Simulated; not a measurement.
# Ca2As: a trial structure relaxed

Aim: relax Ca2As from this start, anti-LaI2 type (I4/mmm, No. 139), and see where it ends.

Program: an electronic-structure code. Level of theory: DFT PBE, scalar-relativistic, plane waves, PAW. These are calculated values, not measurements.

## Step 1: Starting point

Symmetry: I4/mmm, No. 139, tetragonal system. The conventional cell has a = 3.678 Å, b = 3.678 Å, c = 13.102 Å, α = 90.00°, β = 90.00°, γ = 90.00°. Ca (site symmetry 4mm) has 4 As at 3.15 Å and 5 Ca at 3.54 to 3.68 Å as nearest neighbours. Around As (site symmetry 4/mmm) lie 8 Ca at 3.15 Å.

As a file:

```
CELL_PARAMETERS angstrom
-1.83915 1.83915 6.55097
1.83915 -1.83915 6.55097
1.83915 1.83915 -6.55097
ATOMIC_POSITIONS crystal
Ca 0.36500 0.36500 0.00000
Ca 0.63500 0.63500 0.00000
As 0.00000 0.00000 0.00000
```

## Step 2: Quick check of gap, pressure and forces

input.yaml

```yaml
crystal:
  lattice:
    - [-1.8391483093, 1.8391483093, 6.550969373]
    - [1.8391483093, -1.8391483093, 6.550969373]
    - [1.8391483093, 1.8391483093, -6.550969373]
  atoms:
    - { symbol: Ca, position: [0.365, 0.365, 0.0] }
    - { symbol: Ca, position: [0.635, 0.635, 0.0] }
    - { symbol: As, position: [0.0, 0.0, 0.0] }
basis:
  ecutwfc: 420
kpoints:
  mp_grid: { grid: [8, 8, 8] }
hamiltonian:
  xc: pbe
scf:
  occupations: { method: gaussian, width: 0.1 }
  lower_state_search: "off"
output:
  forces: true
  stress: true
  eigenvalues: true
```

On the command line:

```
$ dft run input.yaml --threads 1 --pin off --max-ram 2560MiB --backend cpu --events-out ev --progress --plain --runs-dir out
```

The log of the run:

```text
[... 33 lines left out ...]
SCF 1 converged in 7 iterations: F = -8491.901992 eV  dr2 = 6.41e-8
SCF converged after 7 iterations
Free energy (F): -8491.901992 eV
Harris-Foulkes:  -8491.901992 eV  (|F-HF|=1.31e-8)
Internal energy: -8491.891469 eV  (E = F + TS)
E sigma→0 (E₀):  -8491.896730 eV
Entropy (-TS):   -0.010523 eV (-3.508 meV/atom)
Fermi energy:    7.347656 eV
--- Per-component energies (eV) ---
  E_band       = -559.214464
  E_kinetic    = 657.729587
  E_local      = -3775.109246  (includes V_loc(G=0)·N_el)
  E_nonlocal   = -543.541999
  E_hartree    = 1709.839877
  E_xc         = -353.246138
  E_vxc        = -421.046553  (∫ρ·V_xc dr)
  E_paw        = -3551.730677  (= ΣΔE_a)
  E_vpaw       = 103.072699  (= ΣTr[D̂ρ^β])
  E_aug_tail   = -0.000005  (compensation charges beyond the density's cutoff)
  E_ewald      = -2635.832869
  E_smearing   = -0.010523  (= −TS)
  E_closure    = 0.000000  (closes the sum)
  Σ components = -8491.901992   (vs F -8491.901992, Δ=0.00e0)
--- Forces (eV/Å), atoms counted from 1 ---
  atom   1  Ca    -0.00000000     0.00000000     0.63584891
  atom   2  Ca     0.00000000     0.00000000    -0.63584891
  atom   3  As     0.00000000    -0.00000000     0.00000000
  max |Σ_I F_I| component: 3.31e-29 eV/Å
--- Stress (GPa, compression-positive) ---
       -0.674161      -0.000000      -0.000000
       -0.000000      -0.674161       0.000000
       -0.000000       0.000000      -0.133683
  P = ⅓ Tr σ = -0.4940 GPa (-4.940 kbar)
--- Band table (eV; the first three rows and the last of 59) ---
  k-point 0: bands = ["-34.1065", "-34.0904", "-27.4772", "-27.4734", "-27.4616", "-27.4616", "-27.4509", "-15.2067", "-15.0503", "-15.0503", "-15.0445", "-15.0445", "-15.0287", "-3.2920", "4.1290", "5.1019", "7.4173", "7.4173", "8.7785", "8.7840", "9.2696", "10.8920"]
  k-point 1: bands = ["-34.1028", "-34.0880", "-27.4775", "-27.4726", "-27.4617", "-27.4616", "-27.4506", "-15.1954", "-15.0709", "-15.0695", "-15.0691", "-15.0621", "-15.0253", "-3.1020", "4.4366", "5.2104", "6.5060", "6.8619", "8.8068", "9.6241", "9.6961", "10.2417"]
  k-point 2: bands = ["-34.0941", "-34.0820", "-27.4782", "-27.4707", "-27.4620", "-27.4619", "-27.4499", "-15.1700", "-15.1233", "-15.1142", "-15.1078", "-15.1046", "-15.0269", "-2.6304", "5.1011", "5.1715", "5.3882", "6.4288", "8.8090", "9.7426", "9.8428", "10.3468"]
  k-point 58: bands = ["-34.0992", "-34.0978", "-27.4772", "-27.4734", "-27.4616", "-27.4616", "-27.4509", "-15.1409", "-15.0963", "-15.0617", "-15.0617", "-15.0330", "-15.0330", "-3.2584", "3.2658", "7.4056", "7.4056", "7.4070", "7.8077", "8.2978", "9.4276", "10.5656"]
```

Run time: 7 s. Hardware: 1 thread of Arm Neoverse V1, shared host; peak memory 0.37 GiB.

From the probe: pressure -0.5 GPa, largest force 0.64 eV/Å, gap on this mesh none (metal). With stress or forces this large, a rough relaxation on a coarse mesh goes ahead of the careful one.

## Step 3: A loose first relaxation

input.yaml: that of step 2 with these lines changed.

```diff
@@ -12,3 +12,3 @@
 kpoints:
-  mp_grid: { grid: [8, 8, 8] }
+  mp_grid: { grid: [6, 6, 6] }
 hamiltonian:
@@ -22 +22,6 @@
   eigenvalues: true
+relax:
+  adjacent_minimum: "off"
+  f_tol: 0.04
+  max_steps: 70
+  cell: { stress_tol: 0.4 }
```

On the command line:

```
$ dft run input.yaml --threads 1 --pin off --max-ram 2560MiB --backend cpu --events-out ev --progress --plain --runs-dir out
```

The log of the run:

```text
Warning: RAYON_NUM_THREADS=1 ignored (pool sized by the plan → 1); use --threads N
basis.fft_grid_basis auto: the FFT boxes are laid along the combinations [[1, 0, 1], [0, 1, 1], [0, 0, 1]] of the cell's own vectors, 3.678, 3.678 and 7.048 Å long. The dense box has 25×25×48 points. Along the cell's own vectors, as sized, it would have 48×48×48, 3.69 times as many. Of the 16 symmetry operations that the crystal satisfies within crystal.symmetry.tolerance (time reversal apart; of a slab, those that keep its plane) the dense box along the cell's own vectors carries 16, and the one as laid loses 12 of those. basis.fft_grid_basis: typed keeps the cell's own vectors: state it where this run's energies or levels are differenced outside the engine with another run's, or held beside a run that keeps those vectors.
Engine: dft, aarch64-unknown-linux-gnu
Pseudopotentials: kind: paw
Pseudopotential: Ca, paw, valence charge 10, recommended cutoff 420 eV (normal), Ca.paw
Pseudopotential: As, paw, valence charge 15, recommended cutoff 420 eV (normal), As.paw
Functional definition: PBE
  parameter kappa = 0.804
  parameter beta = 0.06672455060314922
  exchange = pbe_x(kappa = kappa, mu = beta*pi^2/3)
  correlation = pbe_c(beta = beta)
Crystal: 3 atoms, lattice volume = 88.634 Å³
Basis set: ecut = 420 eV, 1737 PW (Γ), FFT grids on a1+a3, a2+a3, a3, exchange–correlation on 50×50×96 points (8 copies of the dense FFT grid, shifted against one another)
Bands: 22, of which v1, the nominal top of the filled ones, is band 18 counted from 1 (17 counted from 0)
Symmetry: 16 space group operations
Space group: I4/mmm (ITA 139), of the structure as read, at distance tolerance 4.5e-5 Å
k-points: 30 of 216
Non-local potential: Ca, projectors of the file, l = 0: 3, l = 1: 2, l = 2: 2
Non-local potential: As, projectors of the file, l = 0: 2, l = 1: 2, l = 2: 3, l = 3: 1
PAW form: soft (Blöchl's): semilocal exchange-correlation on the pseudo side does not see the compensation charge
PAW one-centre angular grid: Ca, 110 points (default); XC on 64 Gauss nodes
PAW one-centre angular grid: As, 590 points (default); XC on 64 Gauss nodes
Initial density: superposition of atomic densities (neutral atoms: chi_scale 0, normalization atom), corrected by the library's trained network
Initial wavefunctions: pseudopotential atomic-orbital guess
Functional: x = pbe(κ = 0.804, μ = 0.2195149727645171), c = pbe(β = 0.06672455060314922)
SCF iter   1: F=—  HF=-8491.922437 eV  |F-HF|=—  |Δ(HF+E_count)|=         —  Δρ=4.11e-3  dr2=5.84e-2  ethr=1.77e-3  ⟨swp⟩=8.1  Hψ=3554  notcnv=0
preconditioner: auto → Kerker (q_TF=auto, 2.337 Å⁻¹)  [metal: Δε(μ)=0.032 eV  Ē_g=5.465 eV  σ=0.100 eV  W_gap=0.18  n_scr=20 (ndim 8)  ℏωp=11.8 eV  f_vac=0.000  D(μ)=2.76/eV (n_scr^D=20)]
SCF iter   2: F=—  HF=-8491.917236 eV  |F-HF|=—  |Δ(HF+E_count)|=   5.20e-3  Δρ=1.89e-3  dr2=1.21e-2  ethr=1.67e-4  ⟨swp⟩=1.0  Hψ=900  notcnv=0
SCF iter   3: F=—  HF=-8491.916147 eV  |F-HF|=—  |Δ(HF+E_count)|=   1.09e-3  Δρ=4.85e-4  dr2=4.53e-4  ethr=3.44e-5  ⟨swp⟩=1.7  Hψ=934  notcnv=0
SCF iter   4: F=—  HF=-8491.916074 eV  |F-HF|=—  |Δ(HF+E_count)|=   7.24e-5  Δρ=2.84e-4  dr2=1.32e-4  ethr=1.29e-6  ⟨swp⟩=2.1  Hψ=911  notcnv=0
SCF iter   5: F=—  HF=-8491.916055 eV  |F-HF|=—  |Δ(HF+E_count)|=   1.97e-5  Δρ=9.73e-5  dr2=3.24e-5  ethr=3.76e-7  ⟨swp⟩=2.0  Hψ=795  notcnv=0
SCF iter   6: F=—  HF=-8491.916060 eV  |F-HF|=—  |Δ(HF+E_count)|=   5.81e-6  Δρ=4.45e-5  dr2=4.93e-6  ethr=9.26e-8  ⟨swp⟩=2.0  Hψ=763  notcnv=0
SCF iter   7: F=-8491.916060 eV  HF=-8491.916060 eV  |F-HF|=6.15e-10  |Δ(HF+E_count)|=   5.49e-7  Δρ=6.32e-6  dr2=4.67e-8  ethr=2.86e-10  ⟨swp⟩=4.4  Hψ=2841  notcnv=0
SCF 1 converged in 7 iterations: F = -8491.916060 eV  dr2 = 4.67e-8
relax step   1: F+E_penalty+E_count = -8491.91605983 eV  Δ(F+E_penalty+E_count) = +0.000e0 eV  max|allowed force component| = 5.383e-1 eV/Å  Δτ_max = 0.0000 Å  P = -0.410 GPa  Ω = 88.634 Å³  (7 SCF iters, dr2 threshold 1.00e-7 eV, accepted)
Crystal: 3 atoms, lattice volume = 92.501 Å³
Basis set: ecut = 420 eV, 1819 PW (Γ), FFT grids on a1+a3, a2+a3, a3, exchange–correlation on 50×50×96 points (8 copies of the dense FFT grid, shifted against one another)
Initial density: handed on by an earlier stage of this run
Initial wavefunctions: those handed on with the density
SCF iter   1: F=—  HF=-8492.386029 eV  |F-HF|=—  |Δ(HF+E_count)|=         —  Δρ=1.83e-2  dr2=1.80e0  ethr=3.10e-3  ⟨swp⟩=7.9  Hψ=3658  notcnv=0
preconditioner: auto → Resta (q_TF=auto, 2.320 Å⁻¹)  ε∞=4.8  [insulator: Δε(μ)=0.114 eV  Ē_g=5.969 eV  σ=0.100 eV  W_gap=0.55  n_scr=20 (ndim 8)  ℏωp=11.6 eV  f_vac=0.000  D(μ)=1.44/eV (n_scr^D=2)  ε∞_Penn≈4.8]
SCF iter   2: F=—  HF=-8492.027113 eV  |F-HF|=—  |Δ(HF+E_count)|=   3.59e-1  Δρ=5.50e-3  dr2=9.37e-2  ethr=3.10e-3  ⟨swp⟩=2.5  Hψ=1097  notcnv=0  defer=6
preconditioner: auto → Kerker (q_TF=auto, 2.320 Å⁻¹)  [metal: Δε(μ)=0.009 eV  Ē_g=5.551 eV  σ=0.100 eV  W_gap=0.05  n_scr=20 (ndim 8)  ℏωp=11.6 eV  f_vac=0.000  D(μ)=3.18/eV (n_scr^D=24)]
SCF iter   3: F=—  HF=-8492.007888 eV  |F-HF|=—  |Δ(HF+E_count)|=   1.92e-2  Δρ=2.80e-3  dr2=9.58e-3  ethr=2.68e-4  ⟨swp⟩=2.0  Hψ=1269  notcnv=0  defer=6
SCF iter   4: F=—  HF=-8492.005800 eV  |F-HF|=—  |Δ(HF+E_count)|=   2.09e-3  Δρ=1.25e-3  dr2=2.44e-3  ethr=2.74e-5  ⟨swp⟩=2.8  Hψ=1138  notcnv=0  defer=6
SCF iter   5: F=—  HF=-8492.005308 eV  |F-HF|=—  |Δ(HF+E_count)|=   4.92e-4  Δρ=3.31e-4  dr2=2.18e-4  ethr=6.97e-6  ⟨swp⟩=2.0  Hψ=794  notcnv=0  defer=6
SCF iter   6: F=—  HF=-8492.005353 eV  |F-HF|=—  |Δ(HF+E_count)|=   4.51e-5  Δρ=1.54e-4  dr2=8.12e-5  ethr=6.23e-7  ⟨swp⟩=2.5  Hψ=909  notcnv=0  defer=6
SCF iter   7: F=—  HF=-8492.005348 eV  |F-HF|=—  |Δ(HF+E_count)|=   5.20e-6  Δρ=4.12e-5  dr2=2.83e-6  ethr=2.32e-7  ⟨swp⟩=1.8  Hψ=698  notcnv=0  defer=6
SCF iter   8: F=—  HF=-8492.005348 eV  |F-HF|=—  |Δ(HF+E_count)|=   1.83e-7  Δρ=1.38e-5  dr2=4.94e-7  ethr=8.09e-9  ⟨swp⟩=2.5  Hψ=1030  notcnv=0  defer=6
SCF iter   9: F=-8492.005348 eV  HF=-8492.005348 eV  |F-HF|=5.51e-8  |Δ(HF+E_count)|=   5.28e-8  Δρ=3.92e-6  dr2=7.60e-8  ethr=8.57e-10  ⟨swp⟩=6.3  Hψ=2848  notcnv=0
SCF 2 converged in 9 iterations: F = -8492.005348 eV  dr2 = 7.60e-8
relax step   2: F+E_penalty+E_count = -8492.00534765 eV  Δ(F+E_penalty+E_count) = -8.929e-2 eV  max|allowed force component| = 6.374e-2 eV/Å  Δτ_max = 0.1945 Å  P = +0.033 GPa  Ω = 92.501 Å³  energy of the carried Pulay correction = -2.404e-4 eV  (9 SCF iters, dr2 threshold 3.00e-7 eV, accepted)
Crystal: 3 atoms, lattice volume = 91.987 Å³
Basis set: ecut = 420 eV, 1803 PW (Γ), FFT grids on a1+a3, a2+a3, a3, exchange–correlation on 50×50×96 points (8 copies of the dense FFT grid, shifted against one another)
iter 1 solved again at ethr=1.12e-4 eV; its pass at ethr=3.10e-3 eV (dr2=3.92e-2 eV) is discarded
SCF iter   1: F=—  HF=-8492.012555 eV  |F-HF|=—  |Δ(HF+E_count)|=         —  Δρ=2.68e-3  dr2=4.10e-2  ethr=1.12e-4  ⟨swp⟩=1.4  Hψ=3662  notcnv=0
preconditioner: auto → Kerker (q_TF=auto, 2.322 Å⁻¹)  [metal: Δε(μ)=0.078 eV  Ē_g=5.495 eV  σ=0.100 eV  W_gap=0.41  n_scr=20 (ndim 8)  ℏωp=11.6 eV  f_vac=0.000  D(μ)=3.30/eV (n_scr^D=24)]
SCF iter   2: F=—  HF=-8492.008644 eV  |F-HF|=—  |Δ(HF+E_count)|=   3.91e-3  Δρ=1.07e-3  dr2=7.34e-3  ethr=1.12e-4  ⟨swp⟩=1.0  Hψ=660  notcnv=0
preconditioner: auto → Resta (q_TF=auto, 2.322 Å⁻¹)  ε∞=5.4  [insulator: Δε(μ)=0.110 eV  Ē_g=5.526 eV  σ=0.100 eV  W_gap=0.55  n_scr=20 (ndim 8)  ℏωp=11.6 eV  f_vac=0.000  D(μ)=3.20/eV (n_scr^D=24)  ε∞_Penn≈5.4]
SCF iter   3: F=—  HF=-8492.007585 eV  |F-HF|=—  |Δ(HF+E_count)|=   1.06e-3  Δρ=3.47e-4  dr2=2.26e-4  ethr=2.10e-5  ⟨swp⟩=2.0  Hψ=1055  notcnv=0
SCF iter   4: F=—  HF=-8492.007559 eV  |F-HF|=—  |Δ(HF+E_count)|=   2.60e-5  Δρ=1.75e-4  dr2=3.42e-5  ethr=6.47e-7  ⟨swp⟩=2.0  Hψ=1003  notcnv=0
SCF iter   5: F=—  HF=-8492.007551 eV  |F-HF|=—  |Δ(HF+E_count)|=   7.50e-6  Δρ=3.54e-5  dr2=1.24e-6  ethr=9.77e-8  ⟨swp⟩=2.0  Hψ=1012  notcnv=0
SCF iter   6: F=-8492.007552 eV  HF=-8492.007552 eV  |F-HF|=7.35e-9  |Δ(HF+E_count)|=   2.96e-7  Δρ=8.34e-6  dr2=8.02e-8  ethr=7.25e-10  ⟨swp⟩=6.2  Hψ=2979  notcnv=0
SCF 3 converged in 6 iterations: F = -8492.007552 eV  dr2 = 8.02e-8
relax step   3: F+E_penalty+E_count = -8492.00755172 eV  Δ(F+E_penalty+E_count) = -2.204e-3 eV  max|allowed force component| = 2.286e-3 eV/Å  Δτ_max = 0.0233 Å  P = -0.077 GPa  Ω = 91.987 Å³  energy of the carried Pulay correction = -2.090e-4 eV  (6 SCF iters, dr2 threshold 2.54e-7 eV, accepted)
Basis set: ecut = 420 eV, 1803 PW (Γ), FFT grids on a1+a3, a2+a3, a3, exchange–correlation on 50×50×100 points (8 copies of the dense FFT grid, shifted against one another)
Initial wavefunctions: pseudopotential atomic-orbital guess (no wavefunctions were taken with the density)
iter 1 solved again at ethr=1.02e-7 eV; its pass at ethr=3.10e-3 eV (dr2=3.56e-5 eV) is discarded
SCF iter   1: F=—  HF=-8492.007770 eV  |F-HF|=—  |Δ(HF+E_count)|=         —  Δρ=4.34e-5  dr2=2.81e-7  ethr=1.02e-7  ⟨swp⟩=3.0  Hψ=5189  notcnv=0
preconditioner: auto → Kerker (q_TF=auto, 2.322 Å⁻¹)  [metal: Δε(μ)=0.075 eV  Ē_g=5.537 eV  σ=0.100 eV  W_gap=0.39  n_scr=20 (ndim 8)  ℏωp=11.6 eV  f_vac=0.000  D(μ)=3.17/eV (n_scr^D=24)]
SCF iter   2: F=—  HF=-8492.007795 eV  |F-HF|=—  |Δ(HF+E_count)|=   2.53e-5  Δρ=2.33e-5  dr2=1.10e-7  ethr=8.02e-10  ⟨swp⟩=2.2  Hψ=1070  notcnv=0
SCF iter   3: F=—  HF=-8492.007796 eV  |F-HF|=—  |Δ(HF+E_count)|=   8.65e-7  Δρ=2.68e-6  dr2=1.04e-8  ethr=3.13e-10  ⟨swp⟩=2.0  Hψ=811  notcnv=0
SCF iter   4: F=—  HF=-8492.007796 eV  |F-HF|=—  |Δ(HF+E_count)|=  9.35e-10  Δρ=1.57e-6  dr2=3.53e-9  ethr=2.98e-11  ⟨swp⟩=2.0  Hψ=1124  notcnv=0
SCF iter   5: F=-8492.007796 eV  HF=-8492.007796 eV  |F-HF|=5.28e-11  |Δ(HF+E_count)|=   1.37e-9  Δρ=4.33e-7  dr2=3.98e-10  ethr=5.49e-12  ⟨swp⟩=4.7  Hψ=2378  notcnv=0
SCF 4 converged in 5 iterations: F = -8492.007796 eV  dr2 = 3.98e-10
relax step   4: F+E_penalty+E_count = -8492.00779565 eV  Δ(F+E_penalty+E_count) = -2.439e-4 eV  max|allowed force component| = 2.323e-3 eV/Å  Δτ_max = 0.0000 Å  P = -0.075 GPa  Ω = 91.987 Å³  stress off target by 7.77e-2 GPa  SCF on the basis re-selected at this cell (its energy is not comparable with the rows above)  (5 SCF iters)
basis re-selected at this cell: Δ(F+E_penalty+E_count) = -2.439e-4 eV, ΔP = +0.002 GPa vs the last step (what re-selecting the basis moved, of the pressure what is left beyond the Pulay correction that the steps carried, after the strain that the cell walked since its last selection, with what the two solves' SCF thresholds leave and, on support functions, any second-order correction that the steps lacked; it is no measure of the basis error at this ecutwfc). The dense FFT grid was sized anew with the basis: this SCF ran on 25×25×50 points, the steps before it on 25×25×48, so part of this shift can come from that change (see relax.cell in the input reference). This SCF's stress stands 7.77e-2 GPa from its target on what of the cell is left free (relax.cell.stress_tol is 4.00e-1 GPa) and its largest allowed force component is 2.32e-3 eV/Å (relax.f_tol is 4.00e-2 eV/Å): within both
SCF converged after 5 iterations
Free energy (F): -8492.007796 eV
Harris-Foulkes:  -8492.007796 eV  (|F-HF|=5.28e-11)
Internal energy: -8491.991952 eV  (E = F + TS)
E sigma→0 (E₀):  -8491.999874 eV
Entropy (-TS):   -0.015844 eV (-5.281 meV/atom)
Fermi energy:    7.047937 eV
--- Per-component energies (eV) ---
  E_band       = -571.454886
  E_kinetic    = 658.758535
  E_local      = -4104.024071  (includes V_loc(G=0)·N_el)
  E_nonlocal   = -543.525545
  E_hartree    = 1868.004695
  E_xc         = -353.645961
  E_vxc        = -421.597194  (∫ρ·V_xc dr)
  E_paw        = -3551.843624  (= ΣΔE_a)
  E_vpaw       = 102.924288  (= ΣTr[D̂ρ^β])
  E_aug_tail   = -0.000004  (compensation charges beyond the density's cutoff)
  E_ewald      = -2465.715977
  E_smearing   = -0.015844  (= −TS)
  E_closure    = -0.000000  (closes the sum)
  Σ components = -8492.007796   (vs F -8492.007796, Δ=0.00e0)
--- Forces (eV/Å), atoms counted from 1 ---
  atom   1  Ca    -0.00000000    -0.00000000    -0.00232317
  atom   2  Ca    -0.00000000    -0.00000000     0.00232317
  atom   3  As    -0.00000000     0.00000000     0.00000000
  max |Σ_I F_I| component: 3.47e-18 eV/Å
--- Stress (GPa, compression-positive) ---
       -0.073692       0.000000       0.000000
        0.000000      -0.073692       0.000000
        0.000000       0.000000      -0.077717
  P = ⅓ Tr σ = -0.0750 GPa (-0.750 kbar)
--- Band table (eV; the first three rows and the last of 30) ---
  k-point 0: bands = ["-34.5221", "-34.5017", "-27.6797", "-27.6754", "-27.6750", "-27.6750", "-27.6679", "-15.6596", "-15.4648", "-15.4648", "-15.4485", "-15.4485", "-15.4395", "-3.6697", "3.6839", "4.9490", "6.9125", "6.9125", "8.1606", "8.5633", "8.6105", "10.8060"]
  k-point 1: bands = ["-34.5164", "-34.4968", "-27.6802", "-27.6753", "-27.6751", "-27.6740", "-27.6673", "-15.6436", "-15.5043", "-15.4965", "-15.4816", "-15.4793", "-15.4353", "-3.3413", "4.2332", "5.0232", "5.5791", "6.2327", "8.7135", "9.0931", "9.3799", "10.0197"]
  k-point 2: bands = ["-34.5053", "-34.4870", "-27.6811", "-27.6758", "-27.6756", "-27.6712", "-27.6663", "-15.6129", "-15.5719", "-15.5596", "-15.5405", "-15.5376", "-15.4297", "-2.6678", "4.3334", "4.3418", "4.9944", "6.6549", "8.7070", "9.2458", "9.5257", "10.0977"]
  k-point 29: bands = ["-34.5201", "-34.5037", "-27.6797", "-27.6754", "-27.6750", "-27.6750", "-27.6679", "-15.6317", "-15.4698", "-15.4698", "-15.4687", "-15.4434", "-15.4434", "-3.6494", "3.0447", "6.7793", "6.9034", "6.9034", "7.5797", "7.9343", "8.9441", "9.8970"]
--- Relaxed structure (3 steps of the walk, 3 accepted, 1 SCFs on fresh bases) ---
  F+E_penalty+E_count = -8492.00779565 eV   max|allowed force component| = 2.323e-3 eV/Å   (the final SCF, on the basis selected at the relaxed cell)
  cell:  # Å, volume = 91.9868 Å³
    - [-1.8383163452246982, 1.8383163452246982, 6.804950960075781]
    - [1.8383163452246982, -1.8383163452246982, 6.804950960075781]
    - [1.8383163452246982, 1.8383163452246982, -6.804950960075781]
  atoms:
    - { symbol: Ca, position: [0.3780645579228933, 0.3780645579228933, -2.5166015870672824e-33] }
    - { symbol: Ca, position: [0.6219354420771064, 0.6219354420771064, -1.0742242413558089e-33] }
    - { symbol: As, position: [-1.4122884739279587e-18, -1.4122884739279555e-18, 4.023756792769645e-33] }
```

Run time: 16 s. Hardware: 1 thread of Arm Neoverse V1, shared host; peak memory 0.36 GiB.

Relaxation path:

```csv
step,E - E(step 1) (eV/cell),largest force component (eV/Å),pressure (GPa),volume (Å³)
1,0.0000,0.5383,-0.41,88.63
2,-0.0893,0.0637,0.03,92.50
3,-0.0915,0.0023,-0.08,91.99
4,-0.0917,0.0023,-0.08,91.99
```

Step 1 is the start. Step 4 repeats the geometry before it on a plane-wave basis chosen anew for that cell, so its energy need not be comparable with the rows above.

Lengths and angles in the start's conventional setting:

|  | before | after | change |
| --- | --- | --- | --- |
| a (Å) | 3.678 | 3.677 | 0.0 % |
| b (Å) | 3.678 | 3.677 | 0.0 % |
| c (Å) | 13.102 | 13.610 | +3.9 % |
| volume (Å³/atom) | 29.54 | 30.66 | +3.8 % |
| shortest distance (Å) | 3.145 | 3.084 | -1.9 % |
| space group (0.01 Å) | I4/mmm | I4/mmm | same |

The run keeps the 16 symmetry operations of the start, so it could not have lowered the symmetry.

(Continued in part 2 of 2.)
